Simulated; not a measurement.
# TiNbAs6: from a guess to a relaxed structure, part 3 of 3

Where does this trial cell of TiNbAs6 go when cell and atoms are let free?

DFT PBE, scalar-relativistic, plane waves, PAW. Earlier steps stand in the parts before.

## Step 5: Full relaxation

The end of the coarse run is made exact in the group found at a tolerance of 0.06 Å and reduced to its primitive cell.

Contents of input.yaml:

```yaml
crystal:
  lattice:
    - [0.0, 4.9568452529, 4.9568452529]
    - [4.9568452529, 0.0, 4.9568452529]
    - [4.9568452529, 4.9568452529, 0.0]
  atoms:
    - { symbol: Ti, position: [0.5, 0.5, 0.5] }
    - { symbol: Nb, position: [0.0, 0.0, 0.0] }
    - { symbol: As, position: [0.7466364918, 0.2533635082, 0.2533635082] }
    - { symbol: As, position: [0.2533635082, 0.7466364918, 0.7466364918] }
    - { symbol: As, position: [0.2533635082, 0.7466364918, 0.2533635082] }
    - { symbol: As, position: [0.7466364918, 0.2533635082, 0.7466364918] }
    - { symbol: As, position: [0.2533635082, 0.2533635082, 0.7466364918] }
    - { symbol: As, position: [0.7466364918, 0.7466364918, 0.2533635082] }
basis:
  ecutwfc: 420
kpoints:
  mp_grid: { grid: [8, 8, 8] }
hamiltonian:
  xc: pbe
scf:
  occupations: { method: gaussian, width: 0.1 }
output:
  forces: true
  stress: true
  eigenvalues: true
relax:
  adjacent_minimum: "off"
  f_tol: 0.01
  max_steps: 80
  cell: { stress_tol: 0.05 }
```

Launch:

```
$ dft run input.yaml --threads 1 --pin off --max-ram 2048MiB --backend cpu --events-out ev --progress --plain --runs-dir out
```

What it wrote:

```text
Warning: RAYON_NUM_THREADS=1 ignored (pool sized by the plan → 1); use --threads N
Engine: dft, aarch64-unknown-linux-gnu
Pseudopotentials: kind: paw
Pseudopotential: Ti, paw, valence charge 12, recommended cutoff 420 eV (normal), Ti.paw
Pseudopotential: Nb, paw, valence charge 13, recommended cutoff 420 eV (normal), Nb.paw
Pseudopotential: As, paw, valence charge 15, recommended cutoff 420 eV (normal), As.paw
Functional definition: PBE
  parameter kappa = 0.804
  parameter beta = 0.06672455060314922
  exchange = pbe_x(kappa = kappa, mu = beta*pi^2/3)
  correlation = pbe_c(beta = beta)
Crystal: 8 atoms, lattice volume = 243.582 Å³
Basis set: ecut = 420 eV, 4693 PW (Γ), exchange–correlation on 96×96×96 points (8 copies of the dense FFT grid, shifted against one another)
Bands: 69, of which v1, the nominal top of the filled ones, is band 58 counted from 1 (57 counted from 0)
Symmetry: 48 space group operations
Space group: Fm-3m (ITA 225), of the structure as read, at distance tolerance 6.2e-5 Å
k-points: 29 of 512
Non-local potential: Ti, projectors of the file, l = 0: 3, l = 1: 2, l = 2: 3, l = 3: 1
Non-local potential: Nb, projectors of the file, l = 0: 3, l = 1: 2, l = 2: 2, l = 3: 1
Non-local potential: As, projectors of the file, l = 0: 2, l = 1: 2, l = 2: 3, l = 3: 1
PAW form: soft (Blöchl's): semilocal exchange-correlation on the pseudo side does not see the compensation charge
PAW one-centre angular grid: Ti, 590 points (default); XC on 64 Gauss nodes
PAW one-centre angular grid: Nb, 590 points (default); XC on 64 Gauss nodes
PAW one-centre angular grid: As, 590 points (default); XC on 64 Gauss nodes
Initial density: superposition of atomic densities (neutral atoms: chi_scale 0, normalization atom), corrected by the library's trained network
Initial wavefunctions: pseudopotential atomic-orbital guess
Functional: x = pbe(κ = 0.804, μ = 0.2195149727645171), c = pbe(β = 0.06672455060314922)
SCF iter   1: F=—  HF=-36186.933722 eV  |F-HF|=—  |Δ(HF+E_count)|=         —  Δρ=3.25e-3  dr2=4.89e-2  ethr=1.77e-3  ⟨swp⟩=6.0  Hψ=7981  notcnv=0
preconditioner: auto → LDOS  [metal: Δε(μ)=0.088 eV  Ē_g=6.497 eV  σ=0.100 eV  W_gap=0.40  n_scr=58 (ndim 8)  ℏωp=14.9 eV  f_vac=0.207  D(μ)=4.78/eV (n_scr^D=26)  β→1.0]
SCF iter   2: F=—  HF=-36186.934148 eV  |F-HF|=—  |Δ(HF+E_count)|=   4.26e-4  Δρ=2.21e-3  dr2=2.30e-2  ethr=4.25e-5  ⟨swp⟩=2.0  Hψ=3838  notcnv=0  defer=100
SCF iter   3: F=—  HF=-36186.932157 eV  |F-HF|=—  |Δ(HF+E_count)|=   1.99e-3  Δρ=3.96e-4  dr2=7.18e-4  ethr=2.00e-5  ⟨swp⟩=2.1  Hψ=2787  notcnv=0  defer=100
SCF iter   4: F=—  HF=-36186.932187 eV  |F-HF|=—  |Δ(HF+E_count)|=   2.94e-5  Δρ=8.52e-5  dr2=3.23e-5  ethr=6.24e-7  ⟨swp⟩=2.0  Hψ=2224  notcnv=0  defer=100
SCF iter   5: F=—  HF=-36186.932114 eV  |F-HF|=—  |Δ(HF+E_count)|=   7.24e-5  Δρ=2.08e-5  dr2=1.25e-6  ethr=2.80e-8  ⟨swp⟩=2.0  Hψ=2707  notcnv=0  defer=47
SCF iter   6: F=-36186.932114 eV  HF=-36186.932114 eV  |F-HF|=5.46e-8  |Δ(HF+E_count)|=   2.03e-7  Δρ=4.18e-6  dr2=7.53e-8  ethr=8.70e-11  ⟨swp⟩=9.7  Hψ=8837  notcnv=0
SCF 1 converged in 6 iterations: F = -36186.932114 eV  dr2 = 7.53e-8
relax step   1: F+E_penalty+E_count = -36186.93211428 eV  Δ(F+E_penalty+E_count) = +0.000e0 eV  max|allowed force component| = 5.220e-2 eV/Å  Δτ_max = 0.0000 Å  P = -0.522 GPa  Ω = 243.582 Å³  (6 SCF iters, dr2 threshold 1.00e-7 eV, accepted)
Crystal: 8 atoms, lattice volume = 240.775 Å³
Initial density: handed on by an earlier stage of this run
Initial wavefunctions: those handed on with the density
iter 1 solved again at ethr=3.25e-5 eV; its pass at ethr=3.10e-3 eV (dr2=3.74e-2 eV) is discarded
SCF iter   1: F=—  HF=-36186.940510 eV  |F-HF|=—  |Δ(HF+E_count)|=         —  Δρ=2.43e-3  dr2=3.63e-2  ethr=3.25e-5  ⟨swp⟩=1.0  Hψ=6698  notcnv=0
preconditioner: auto → LDOS  [metal: Δε(μ)=0.003 eV  Ē_g=6.525 eV  σ=0.100 eV  W_gap=0.02  n_scr=58 (ndim 8)  ℏωp=14.9 eV  f_vac=0.199  D(μ)=4.67/eV (n_scr^D=26)  β→1.0]
SCF iter   2: F=—  HF=-36186.939127 eV  |F-HF|=—  |Δ(HF+E_count)|=   1.38e-3  Δρ=2.24e-3  dr2=2.57e-2  ethr=3.16e-5  ⟨swp⟩=2.0  Hψ=2841  notcnv=0
SCF iter   3: F=—  HF=-36186.936483 eV  |F-HF|=—  |Δ(HF+E_count)|=   2.64e-3  Δρ=1.11e-4  dr2=7.90e-5  ethr=2.23e-5  ⟨swp⟩=2.0  Hψ=2233  notcnv=0
SCF iter   4: F=—  HF=-36186.936409 eV  |F-HF|=—  |Δ(HF+E_count)|=   7.38e-5  Δρ=2.50e-5  dr2=2.63e-6  ethr=6.87e-8  ⟨swp⟩=2.0  Hψ=2557  notcnv=0
SCF iter   5: F=-36186.936409 eV  HF=-36186.936409 eV  |F-HF|=2.03e-7  |Δ(HF+E_count)|=   6.53e-9  Δρ=9.11e-6  dr2=2.00e-7  ethr=5.91e-10  ⟨swp⟩=7.1  Hψ=8589  notcnv=0
SCF 2 converged in 5 iterations: F = -36186.936409 eV  dr2 = 2.00e-7
relax step   2: F+E_penalty+E_count = -36186.93640899 eV  Δ(F+E_penalty+E_count) = -4.295e-3 eV  max|allowed force component| = 1.914e-2 eV/Å  Δτ_max = 0.0027 Å  P = +0.135 GPa  Ω = 240.775 Å³  energy of the carried Pulay correction = +2.743e-4 eV  (5 SCF iters, dr2 threshold 6.80e-7 eV, accepted)
Crystal: 8 atoms, lattice volume = 241.320 Å³
iter 1 solved again at ethr=8.11e-7 eV; its pass at ethr=3.10e-3 eV (dr2=9.33e-4 eV) is discarded
SCF iter   1: F=—  HF=-36186.936815 eV  |F-HF|=—  |Δ(HF+E_count)|=         —  Δρ=3.65e-4  dr2=8.84e-4  ethr=8.11e-7  ⟨swp⟩=2.1  Hψ=8299  notcnv=0
preconditioner: auto → LDOS  [metal: Δε(μ)=0.019 eV  Ē_g=6.529 eV  σ=0.100 eV  W_gap=0.11  n_scr=58 (ndim 8)  ℏωp=14.9 eV  f_vac=0.201  D(μ)=4.93/eV (n_scr^D=26)  β→1.0]
SCF iter   2: F=—  HF=-36186.936751 eV  |F-HF|=—  |Δ(HF+E_count)|=   6.47e-5  Δρ=2.71e-4  dr2=3.96e-4  ethr=7.68e-7  ⟨swp⟩=2.0  Hψ=2544  notcnv=0
SCF iter   3: F=—  HF=-36186.936702 eV  |F-HF|=—  |Δ(HF+E_count)|=   4.91e-5  Δρ=1.91e-5  dr2=1.94e-6  ethr=3.45e-7  ⟨swp⟩=2.0  Hψ=2296  notcnv=0
SCF iter   4: F=—  HF=-36186.936621 eV  |F-HF|=—  |Δ(HF+E_count)|=   8.05e-5  Δρ=5.38e-6  dr2=1.67e-7  ethr=1.69e-9  ⟨swp⟩=2.0  Hψ=2548  notcnv=0
SCF iter   5: F=-36186.936621 eV  HF=-36186.936621 eV  |F-HF|=2.15e-9  |Δ(HF+E_count)|=   8.89e-9  Δρ=1.26e-6  dr2=5.28e-9  ethr=3.98e-11  ⟨swp⟩=4.0  Hψ=6030  notcnv=0
SCF 3 converged in 5 iterations: F = -36186.936621 eV  dr2 = 5.28e-9
relax step   3: F+E_penalty+E_count = -36186.93662104 eV  Δ(F+E_penalty+E_count) = -2.121e-4 eV  max|allowed force component| = 3.322e-3 eV/Å  Δτ_max = 0.0009 Å  P = -0.005 GPa  Ω = 241.320 Å³  energy of the carried Pulay correction = +2.209e-4 eV  (5 SCF iters, dr2 threshold 4.58e-8 eV, accepted)
Initial wavefunctions: pseudopotential atomic-orbital guess (no wavefunctions were taken with the density)
iter 1 solved again at ethr=2.75e-8 eV; its pass at ethr=3.10e-3 eV (dr2=3.17e-5 eV) is discarded
SCF iter   1: F=—  HF=-36186.936479 eV  |F-HF|=—  |Δ(HF+E_count)|=         —  Δρ=7.11e-6  dr2=2.85e-8  ethr=2.75e-8  ⟨swp⟩=3.8  Hψ=12833  notcnv=0
preconditioner: auto → LDOS  [metal: Δε(μ)=0.014 eV  Ē_g=6.528 eV  σ=0.100 eV  W_gap=0.08  n_scr=58 (ndim 8)  ℏωp=14.9 eV  f_vac=0.201  D(μ)=4.89/eV (n_scr^D=26)  β→1.0]
SCF iter   2: F=—  HF=-36186.936398 eV  |F-HF|=—  |Δ(HF+E_count)|=   8.02e-5  Δρ=2.23e-6  dr2=9.76e-9  ethr=2.48e-11  ⟨swp⟩=2.8  Hψ=3963  notcnv=0
SCF iter   3: F=—  HF=-36186.936398 eV  |F-HF|=—  |Δ(HF+E_count)|=   3.36e-8  Δρ=7.75e-7  dr2=1.48e-9  ethr=8.49e-12  ⟨swp⟩=2.0  Hψ=3673  notcnv=0
SCF iter   4: F=—  HF=-36186.936398 eV  |F-HF|=—  |Δ(HF+E_count)|=  3.64e-10  Δρ=2.85e-7  dr2=2.62e-10  ethr=1.29e-12  ⟨swp⟩=2.0  Hψ=3607  notcnv=0
SCF iter   5: F=-36186.936398 eV  HF=-36186.936398 eV  |F-HF|=2.18e-11  |Δ(HF+E_count)|=  1.46e-11  Δρ=6.06e-8  dr2=5.57e-12  ethr=1.00e-12  ⟨swp⟩=4.5  Hψ=6387  notcnv=0
SCF 4 converged in 5 iterations: F = -36186.936398 eV  dr2 = 5.57e-12
relax step   4: F+E_penalty+E_count = -36186.93639834 eV  Δ(F+E_penalty+E_count) = +2.227e-4 eV  max|allowed force component| = 3.306e-3 eV/Å  Δτ_max = 0.0000 Å  P = -0.005 GPa  Ω = 241.320 Å³  stress off target by 5.16e-3 GPa  SCF on the basis re-selected at this cell (its energy is not comparable with the rows above)  (5 SCF iters)
basis re-selected at this cell: Δ(F+E_penalty+E_count) = +2.227e-4 eV, ΔP = -0.000 GPa vs the last step (what re-selecting the basis moved, of the pressure what is left beyond the Pulay correction that the steps carried, after the strain that the cell walked since its last selection, with what the two solves' SCF thresholds leave and, on support functions, any second-order correction that the steps lacked; it is no measure of the basis error at this ecutwfc). This SCF's stress stands 5.16e-3 GPa from its target on what of the cell is left free (relax.cell.stress_tol is 5.00e-2 GPa) and its largest allowed force component is 3.31e-3 eV/Å (relax.f_tol is 1.00e-2 eV/Å): within both
SCF converged after 5 iterations
Free energy (F): -36186.936398 eV
Harris-Foulkes:  -36186.936398 eV  (|F-HF|=2.18e-11)
Internal energy: -36186.911943 eV  (E = F + TS)
E sigma→0 (E₀):  -36186.924171 eV
Entropy (-TS):   -0.024455 eV (-3.057 meV/atom)
Fermi energy:    6.127322 eV
--- Per-component energies (eV) ---
  E_band       = -2225.509833
  E_kinetic    = 1277.937916
  E_local      = -16511.635137  (includes V_loc(G=0)·N_el)
  E_nonlocal   = -3899.532297
  E_hartree    = 8295.208195
  E_xc         = -742.995408
  E_vxc        = -802.748150  (∫ρ·V_xc dr)
  E_paw        = -15128.242135  (= ΣΔE_a)
  E_vpaw       = 1120.051286  (= ΣTr[D̂ρ^β])
  E_aug_tail   = 0.000173  (compensation charges beyond the density's cutoff)
  E_ewald      = -9477.653250
  E_smearing   = -0.024455  (= −TS)
  E_closure    = -0.000000  (closes the sum)
  Σ components = -36186.936398   (vs F -36186.936398, Δ=0.00e0)
--- Forces (eV/Å), atoms counted from 1 ---
  atom   1  Ti     0.00000000     0.00000000     0.00000000
  atom   2  Nb    -0.00000000     0.00000000    -0.00000000
  atom   3  As    -0.00330627     0.00000000     0.00000000
  atom   4  As     0.00330627    -0.00000000    -0.00000000
  atom   5  As     0.00000000    -0.00330627     0.00000000
  atom   6  As    -0.00000000     0.00330627    -0.00000000
  atom   7  As    -0.00000000    -0.00000000    -0.00330627
  atom   8  As     0.00000000    -0.00000000     0.00330627
  max |Σ_I F_I| component: 3.47e-18 eV/Å
--- Stress (GPa, compression-positive) ---
       -0.005158       0.000000       0.000000
        0.000000      -0.005158      -0.000000
        0.000000      -0.000000      -0.005158
  P = ⅓ Tr σ = -0.0052 GPa (-0.052 kbar)
--- Band table (eV; the first three rows and the last of 29) ---
  k-point 0: bands = ["-50.3675", "-48.6902", "-29.6118", "-29.6112", "-29.6112", "-29.6101", "-29.6101", "-29.6101", "-29.6097", "-29.6097", "-29.6097", "-29.6093", "-29.6093", "-29.6065", "-29.4960", "-29.4960", "-29.4960", "-29.4856", "-29.4856", "-29.4856", "-29.4792", "-29.4792", "-29.4792", "-29.4761", "-29.4761", "-29.4761", "-29.4750", "-29.4750", "-29.4750", "-29.4651", "-29.4651", "-29.4633", "-26.6959", "-26.6959", "-26.6959", "-24.8495", "-24.8495", "-24.8495", "-5.6322", "-3.8374", "-3.8374", "-3.8374", "-3.7434", "-3.7434", "1.1371", "2.5132", "2.5132", "2.5132", "3.2468", "3.2468", "3.2592", "3.2592", "3.2592", "6.3005", "6.3005", "6.3005", "6.3974", "6.3974", "6.3974", "7.6113", "7.6113", "7.6113", "8.3112", "8.3112", "8.3112", "8.4407", "8.4407", "8.7962", "8.7962"]
  k-point 1: bands = ["-50.3675", "-48.6902", "-29.6117", "-29.6112", "-29.6112", "-29.6102", "-29.6101", "-29.6101", "-29.6097", "-29.6097", "-29.6096", "-29.6093", "-29.6093", "-29.6066", "-29.4951", "-29.4951", "-29.4951", "-29.4855", "-29.4854", "-29.4854", "-29.4793", "-29.4793", "-29.4790", "-29.4761", "-29.4760", "-29.4760", "-29.4753", "-29.4753", "-29.4752", "-29.4659", "-29.4659", "-29.4642", "-26.6959", "-26.6959", "-26.6959", "-24.8495", "-24.8495", "-24.8495", "-5.5834", "-3.9418", "-3.8549", "-3.8549", "-3.7306", "-3.7306", "1.2857", "2.5755", "2.5847", "2.5847", "3.1655", "3.1655", "3.1833", "3.4057", "3.4057", "5.7423", "5.7423", "6.1326", "6.4505", "6.8571", "6.8571", "7.3708", "7.3708", "7.5624", "8.1351", "8.1351", "8.2043", "8.7129", "8.7505", "8.7505", "8.8151"]
  k-point 2: bands = ["-50.3675", "-48.6902", "-29.6115", "-29.6110", "-29.6110", "-29.6104", "-29.6100", "-29.6100", "-29.6099", "-29.6099", "-29.6094", "-29.6094", "-29.6092", "-29.6070", "-29.4927", "-29.4924", "-29.4924", "-29.4854", "-29.4849", "-29.4849", "-29.4798", "-29.4798", "-29.4786", "-29.4762", "-29.4762", "-29.4762", "-29.4756", "-29.4756", "-29.4756", "-29.4682", "-29.4682", "-29.4669", "-26.6958", "-26.6958", "-26.6958", "-24.8495", "-24.8495", "-24.8495", "-5.4398", "-4.2102", "-3.8868", "-3.8868", "-3.7101", "-3.7101", "1.6529", "2.7804", "2.7804", "2.7905", "2.9889", "3.1550", "3.1550", "3.5925", "3.5925", "5.1127", "5.1127", "5.5940", "6.6069", "6.8677", "6.8677", "7.4795", "7.4795", "7.5729", "7.7085", "7.7085", "7.9251", "8.5067", "8.6257", "8.6257", "9.4779"]
  k-point 28: bands = ["-50.3675", "-48.6902", "-29.6109", "-29.6108", "-29.6107", "-29.6105", "-29.6101", "-29.6101", "-29.6097", "-29.6097", "-29.6096", "-29.6095", "-29.6089", "-29.6082", "-29.4914", "-29.4914", "-29.4861", "-29.4846", "-29.4846", "-29.4828", "-29.4812", "-29.4810", "-29.4810", "-29.4795", "-29.4785", "-29.4785", "-29.4766", "-29.4766", "-29.4744", "-29.4727", "-29.4650", "-29.4638", "-26.6959", "-26.6959", "-26.6957", "-24.8495", "-24.8495", "-24.8495", "-4.9203", "-4.7403", "-3.9686", "-3.9686", "-3.8315", "-3.6886", "2.2178", "2.6596", "2.9657", "2.9657", "3.1800", "3.7092", "3.9983", "3.9983", "4.0208", "4.3097", "5.2208", "5.2208", "5.4601", "5.4601", "5.9741", "5.9785", "7.0553", "7.0553", "8.3273", "8.3273", "8.7945", "8.7945", "8.9200", "9.0495", "9.1093"]
--- Relaxed structure (3 steps of the walk, 3 accepted, 1 SCFs on fresh bases) ---
  F+E_penalty+E_count = -36186.93639834 eV   max|allowed force component| = 3.306e-3 eV/Å   (the final SCF, on the basis selected at the relaxed cell)
  cell:  # Å, volume = 241.3196 Å³
    - [4.076297626316472e-34, 4.9414475661526955, 4.9414475661526955]
    - [4.941447566152696, -1.3853042714434884e-34, 4.9414475661526955]
    - [4.941447566152696, 4.9414475661526955, -1.3853042714434884e-34]
  atoms:
    - { symbol: Ti, position: [0.5, 0.5, 0.5] }
    - { symbol: Nb, position: [-1.3670516694201752e-20, -1.9138723371882348e-20, -8.202310016521005e-21] }
    - { symbol: As, position: [0.7462719576928567, 0.2537280423071433, 0.2537280423071433] }
    - { symbol: As, position: [0.2537280423071433, 0.7462719576928567, 0.7462719576928567] }
    - { symbol: As, position: [0.2537280423071433, 0.7462719576928567, 0.2537280423071433] }
    - { symbol: As, position: [0.7462719576928567, 0.2537280423071433, 0.7462719576928567] }
    - { symbol: As, position: [0.2537280423071433, 0.2537280423071433, 0.7462719576928567] }
    - { symbol: As, position: [0.7462719576928567, 0.7462719576928567, 0.2537280423071433] }
```

It took 2 min on 1 thread of Arm Neoverse V1, shared host; peak memory 0.73 GiB.

Relaxation path:

```csv
step,E - E(step 1) (eV/cell),largest force component (eV/Å),pressure (GPa),volume (Å³)
1,0.0000,0.0522,-0.52,243.58
2,-0.0043,0.0191,0.14,240.78
3,-0.0045,0.0033,0.00,241.32
4,-0.0043,0.0033,-0.01,241.32
```

Step 1 is the start. Step 4 repeats the geometry before it on a plane-wave basis chosen anew for that cell, so its energy need not be comparable with the rows above.

Lengths and angles in the start's conventional setting:

|  | before | after | change |
| --- | --- | --- | --- |
| a (Å) | 9.914 | 9.883 | -0.3 % |
| b (Å) | 9.914 | 9.883 | -0.3 % |
| c (Å) | 9.914 | 9.883 | -0.3 % |
| volume (Å³/atom) | 30.45 | 30.16 | -0.9 % |
| shortest distance (Å) | 2.445 | 2.434 | -0.5 % |
| space group (0.01 Å) | Fm-3m | Fm-3m | same |

The run keeps the 48 symmetry operations of the start, so it could not have lowered the symmetry.

## Step 6: Variant: dispersion d3bj

Contents of input.yaml:

```yaml
crystal:
  lattice:
    - [0.0, 4.9414475662, 4.9414475662]
    - [4.9414475662, 0.0, 4.9414475662]
    - [4.9414475662, 4.9414475662, 0.0]
  atoms:
    - { symbol: Ti, position: [0.5, 0.5, 0.5] }
    - { symbol: Nb, position: [0.0, 0.0, 0.0] }
    - { symbol: As, position: [0.7462719577, 0.2537280423, 0.2537280423] }
    - { symbol: As, position: [0.2537280423, 0.7462719577, 0.7462719577] }
    - { symbol: As, position: [0.2537280423, 0.7462719577, 0.2537280423] }
    - { symbol: As, position: [0.7462719577, 0.2537280423, 0.7462719577] }
    - { symbol: As, position: [0.2537280423, 0.2537280423, 0.7462719577] }
    - { symbol: As, position: [0.7462719577, 0.7462719577, 0.2537280423] }
basis:
  ecutwfc: 420
kpoints:
  mp_grid: { grid: [8, 8, 8] }
hamiltonian:
  xc: pbe
  dispersion: d3bj
scf:
  occupations: { method: gaussian, width: 0.1 }
output:
  forces: true
  eigenvalues: true
  stress: true
```

Launch:

```
$ dft run input.yaml --threads 1 --pin off --max-ram 2048MiB --backend cpu --events-out ev --progress --plain --runs-dir out
```

What it wrote (excerpt; [...] marks lines left out):

```text
Warning: RAYON_NUM_THREADS=1 ignored (pool sized by the plan → 1); use --threads N
[...]
[... 5 set-up lines as earlier in the session ...]
[...]
Crystal: 8 atoms, lattice volume = 241.320 Å³
[...]
  atom   5  As    -0.00000000    -0.00622928     0.00000000
  atom   6  As     0.00000000     0.00622928    -0.00000000
  atom   7  As    -0.00000000    -0.00000000    -0.00622928
  atom   8  As    -0.00000000    -0.00000000     0.00622928
[...]
--- Stress (GPa, compression-positive) ---
       -1.685811       0.000000      -0.000000
        0.000000      -1.685811       0.000000
        0.000000      -0.000000      -1.685811
  P = ⅓ Tr σ = -1.6858 GPa (-16.858 kbar)
--- Band table (eV; the first three rows and the last of 29) ---
[...]
```

Wall time 25 s (1 thread of Arm Neoverse V1, shared host); peak memory 0.7 GiB.

```csv
run,ending,energy change,pressure (GPa),gap (eV),force (eV/Å),cycles,time
step 5,converged,0,0.0,0.00,0.00,-,2 min
variant,converged,-301.8 meV/atom (offset of the dispersion model),-1.7,0.00,0.01,6,25 s
```

Changing the dispersion term moves the energy by -301.8 meV/atom, and the pressure goes from 0.0 to -1.7 GPa. The dispersion term adds attraction between atoms and pulls the pressure down.

## Step 7: What came out

This closing draws on all 3 parts. Changes of volume or cell count from the first structure of part 1.

| quantity | value |
| --- | --- |
| symmetry at the end (tolerance 0.05 Å) | space group Fm-3m (No. 225) |
| conventional cell | a = 9.883 Å, b = 9.883 Å, c = 9.883 Å, α = 90.00°, β = 90.00°, γ = 90.00° |
| volume | 30.16 Å³/atom |
| energy over the elements | +0.23 eV/atom |
| gap on the mesh | none (metal) |

In words: The space group Fm-3m (No. 225) is kept, and the volume per atom shrinks by 5.9 % from the first guess. The formation energy is positive, so the separate elements lie lower. No finished test with a distortion of lower symmetry is shown, so the end may be a saddle point. Other magnetic orders were not searched.
